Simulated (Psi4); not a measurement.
# revPBE/cc-pVDZ run of C2H5FSi (SMILES F/C=C/[SiH3])

Aim: the vertical singlet–triplet gap of C2H5FSi at revPBE/cc-pVDZ, from 2 runs. 

The calculation is run with Psi4 1.11.

1 further run of the same task is left out (set aside as unsound or not needed).

## 1. The system as given

The species is C2H5FSi (9 atoms), meant as a singlet with charge 0. SMILES: `F/C=C/[SiH3]`. The shape is that of a PBE0-D4/def2-TZVP optimisation.

Bond lengths: F1–C2 1.336 Å, C2–C3 1.322 Å, C3–Si4 1.852 Å, C2–H5 1.086 Å, C3–H6 1.087 Å, Si4–H7 1.487 Å, Si4–H8 1.487 Å, Si4–H9 1.487 Å. Some angles: F1–C2–C3 122.8°, C2–C3–Si4 121.1°, F1–C2–H5 111.4°, C3–C2–H5 125.9°, C2–C3–H6 117.6°, Si4–C3–H6 121.3°, C3–Si4–H7 110.8°, C3–Si4–H8 110.8°, C3–Si4–H9 108.6°, H7–Si4–H8 107.9°.

## 2. A single-point energy at revPBE/cc-pVDZ

input.json reads:

```json
{
  "schema_name": "qcschema_input",
  "schema_version": 1,
  "molecule": {
    "schema_name": "qcschema_molecule",
    "schema_version": 2,
    "symbols": ["F", "C", "C", "Si", "H", "H", "H", "H", "H"],
    "geometry": [-2.38086594, 4.46145441, 0.95695731, -1.09282862, 2.5605789, -0.09070685, -0.63627079, 0.41555077, 1.10530081, 1.16048081, -2.16373641, -0.43255831, -0.49926564, 3.02280591, -1.99951921, -1.35323288, 0.22317666, 3.02091618, 3.48408806, -2.76958261, 1.02574334, -0.39060639, -4.50057174, -0.59772037, 1.87555318, -1.33717021, -3.02072721],
    "molecular_charge": 0,
    "molecular_multiplicity": 1,
    "fix_symmetry": "c1",
    "fix_com": true,
    "fix_orientation": true
  },
  "driver": "energy",
  "model": {
    "method": "revpbe",
    "basis": "cc-pVDZ"
  },
  "keywords": {
    "puream": true,
    "e_convergence": 1e-09,
    "d_convergence": 1e-08,
    "scf_type": "pk",
    "dft_radial_points": 99,
    "dft_spherical_points": 590,
    "scf_properties": ["DIPOLE", "WIBERG_LOWDIN_INDICES", "MAYER_INDICES"]
  }
}
```

Command:

```bash
$ psi4 --qcschema input.json -n 1 --memory 1600MB
```

stdout:

```text
[...]
  Running in c1 symmetry.
[...]
  Nuclear repulsion =  148.950259487801247
[...]
  Multiplicity = 1
[...]
  Nalpha       = 20
  Nbeta        = 20
[...]
    Number of basis functions: 85
[...]
   @RKS iter   1:  -468.09868522542888   -1.14597e-01   8.53717e-03 DIIS/ADIIS
[...]
   @RKS iter  12:  -468.40426975307577   -5.51381e-12   7.04853e-09 DIIS
[...]
    Orbital Energies [Eh]
    ---------------------
    Doubly Occupied:
       1A    -65.439003     2A    -24.300212     3A     -9.993938
       4A     -9.903880     5A     -5.063172     6A     -3.469019
       7A     -3.468604     8A     -3.468417     9A     -1.131765
      10A     -0.704991    11A     -0.551936    12A     -0.492442
      13A     -0.464244    14A     -0.410952    15A     -0.401783
      16A     -0.320437    17A     -0.312309    18A     -0.306063
      19A     -0.303501    20A     -0.233440
[...]
  @RKS Final Energy:  -468.40426975307577
   => Energetics <=
    Nuclear Repulsion Energy =            148.9502594878012474
    One-Electron Energy =                -941.7063344454151093
    Two-Electron Energy =                 368.3113300867269118
    DFT Exchange-Correlation Energy =     -43.9595248821887381
    Empirical Dispersion Energy =           0.0000000000000000
    VV10 Nonlocal Energy =                  0.0000000000000000
    Total Energy =                       -468.4042697530757664
[...]
 Multipole Moments:
 ------------------------------------------------------------------------------------
     Multipole            Electronic (a.u.)      Nuclear  (a.u.)        Total (a.u.)
 ------------------------------------------------------------------------------------
 L = 1.  Multiply by 2.5417464519 to convert [e a0] to [Debye]
 Dipole X            :         12.5029177          -12.4391223            0.0637955
 Dipole Y            :        -22.3932445           22.3562160           -0.0370285
 Dipole Z            :         -7.1855236            7.0730559           -0.1124676
 Magnitude           :                                                    0.1344989
[...]
```

The result, in JSON:

```text
{
 "driver": "energy",
 "model": {
  "method": "revpbe",
  "basis": "cc-pVDZ"
 },
 "success": true,
 "return_result": -468.40426975307577,
 "properties": {
  "calcinfo_nbasis": 85,
  "calcinfo_nmo": 85,
  "calcinfo_nalpha": 20,
  "calcinfo_nbeta": 20,
  "calcinfo_natom": 9,
  "nuclear_repulsion_energy": 148.95025948780125,
  "return_energy": -468.40426975307577,
  "scf_one_electron_energy": -941.7063344454151,
  "scf_two_electron_energy": 368.3113300867269,
  "scf_xc_energy": -43.95952488218874,
  "scf_dipole_moment": [0.06379547861248547, -0.03702852315200289, -0.11246762226156548],
  "scf_total_energy": -468.40426975307577,
  "scf_iterations": 12
 }
}
```

It took 25 s on 1 thread of Intel Xeon Platinum 8559C (Emerald Rapids), shared host; peak memory 0.97 GiB.

## 3. The triplet at the same level

run.py reads:

```python
import psi4

psi4.set_memory('1600 MB')
psi4.set_num_threads(1)
psi4.core.set_output_file('output.dat', False)

molecule = psi4.geometry("""
0 3
F     -2.38086594     4.46145441     0.95695731
C     -1.09282862     2.56057890    -0.09070685
C     -0.63627079     0.41555077     1.10530081
Si     1.16048081    -2.16373641    -0.43255831
H     -0.49926564     3.02280591    -1.99951921
H     -1.35323288     0.22317666     3.02091618
H      3.48408806    -2.76958261     1.02574334
H     -0.39060639    -4.50057174    -0.59772037
H      1.87555318    -1.33717021    -3.02072721
units au
symmetry c1
""")

psi4.set_options({
    'reference': 'uks',
    'puream': True,
    'e_convergence': 1e-09,
    'd_convergence': 1e-08,
    'scf_type': 'pk',
    'dft_radial_points': 99,
    'dft_spherical_points': 590,
    'maxiter': 100,
})

e = psi4.energy("revpbe/cc-pVDZ", molecule=molecule)
print('E =', round(e, 9))
for k, v in sorted(psi4.core.scalar_variables().items()):
    print(f'{k:45s} {v:18.10f}')
```

Command:

```bash
$ python run.py
```

output.dat:

```text
[...]
  Running in c1 symmetry.
[...]
  Nuclear repulsion =  148.950259487801247
[...]
  Multiplicity = 3
[...]
  Nalpha       = 21
  Nbeta        = 19
[...]
    Number of basis functions: 85
[...]
   @UKS iter   1:  -467.84388103105874    1.40207e-01   9.63439e-03 ADIIS/DIIS
[...]
   @UKS iter  15:  -468.24014346336918   -5.68434e-14   2.77934e-09 DIIS
[...]
   @S^2 Observed:                2.005778423E+00
[...]
    Orbital Energies [Eh]
    ---------------------
    Alpha Occupied:
       1A    -65.440969     2A    -24.305403     3A     -9.963558
       4A     -9.923313     5A     -5.064986     6A     -3.470715
       7A     -3.470512     8A     -3.470210     9A     -1.134409
      10A     -0.732162    11A     -0.555046    12A     -0.496166
      13A     -0.468258    14A     -0.418776    15A     -0.417254
      16A     -0.324356    17A     -0.323610    18A     -0.313813
      19A     -0.308171    20A     -0.269952    21A     -0.068546
    Alpha Virtual:
      22A      0.016670    23A      0.029232    24A      0.045042
      25A      0.057051    26A      0.063948    27A      0.099375
[...]
  @UKS Final Energy:  -468.24014346336918
   => Energetics <=
    Nuclear Repulsion Energy =            148.9502594878012474
    One-Electron Energy =                -941.4802771202387248
    Two-Electron Energy =                 368.2963798896993239
    DFT Exchange-Correlation Energy =     -44.0065057206310613
    Empirical Dispersion Energy =           0.0000000000000000
    VV10 Nonlocal Energy =                  0.0000000000000000
    Total Energy =                       -468.2401434633691792
[...]
 Multipole Moments:
 ------------------------------------------------------------------------------------
     Multipole            Electronic (a.u.)      Nuclear  (a.u.)        Total (a.u.)
 ------------------------------------------------------------------------------------
 L = 1.  Multiply by 2.5417464519 to convert [e a0] to [Debye]
 Dipole X            :         -3.4620743            3.5442768            0.0822026
 Dipole Y            :          6.1464566           -6.3415239           -0.1950673
 Dipole Z            :          1.7111717           -1.6992406            0.0119311
 Magnitude           :                                                    0.2120162
[...]
```

On the terminal:

```text
E = -468.240143463
CURRENT ENERGY                                   -468.2401434634
CURRENT REFERENCE ENERGY                         -468.2401434634
DD SOLVATION ENERGY                                 0.0000000000
DFT FUNCTIONAL TOTAL ENERGY                      -468.2401434634
DFT TOTAL ENERGY                                 -468.2401434634
DFT VV10 ENERGY                                     0.0000000000
DFT XC ENERGY                                     -44.0065057206
GRID ELECTRONS ALPHA                               20.9999996386
GRID ELECTRONS BETA                                18.9999997297
GRID ELECTRONS TOTAL                               39.9999993683
NUCLEAR REPULSION ENERGY                          148.9502594878
ONE-ELECTRON ENERGY                              -941.4802771202
PCM POLARIZATION ENERGY                             0.0000000000
PE ENERGY                                           0.0000000000
SCF ITERATION ENERGY                             -468.2401434634
SCF ITERATIONS                                     15.0000000000
SCF TOTAL ENERGY                                 -468.2401434634
TWO-ELECTRON ENERGY                               368.2963798897
XC GRID RADIAL POINTS                              99.0000000000
XC GRID SPHERICAL POINTS                          590.0000000000
XC GRID TOTAL POINTS                           499025.0000000000
```

Run time: 37 s. Hardware: 1 thread of Intel Xeon Platinum 8559C (Emerald Rapids), shared host; peak memory 0.97 GiB.

## 4. Outcome

At revPBE/cc-pVDZ:

```
                                        quantity          value
                           singlet: total energy  -468.40427 Eh
                          singlet: dipole moment         0.34 D
                            singlet: HOMO energy       -6.35 eV
                            singlet: LUMO energy       -0.92 eV
                          singlet: HOMO–LUMO gap        5.44 eV
                           triplet: total energy  -468.24014 Eh
                          triplet: dipole moment         0.54 D
     triplet: HOMO energy (highest over α and β)       -1.87 eV
                                   triplet: ⟨S²⟩          2.006
vertical energy of the triplet above the singlet       4.466 eV
```

What this shows: At this shape the triplet lies 4.47 eV (103 kcal/mol) above the singlet.
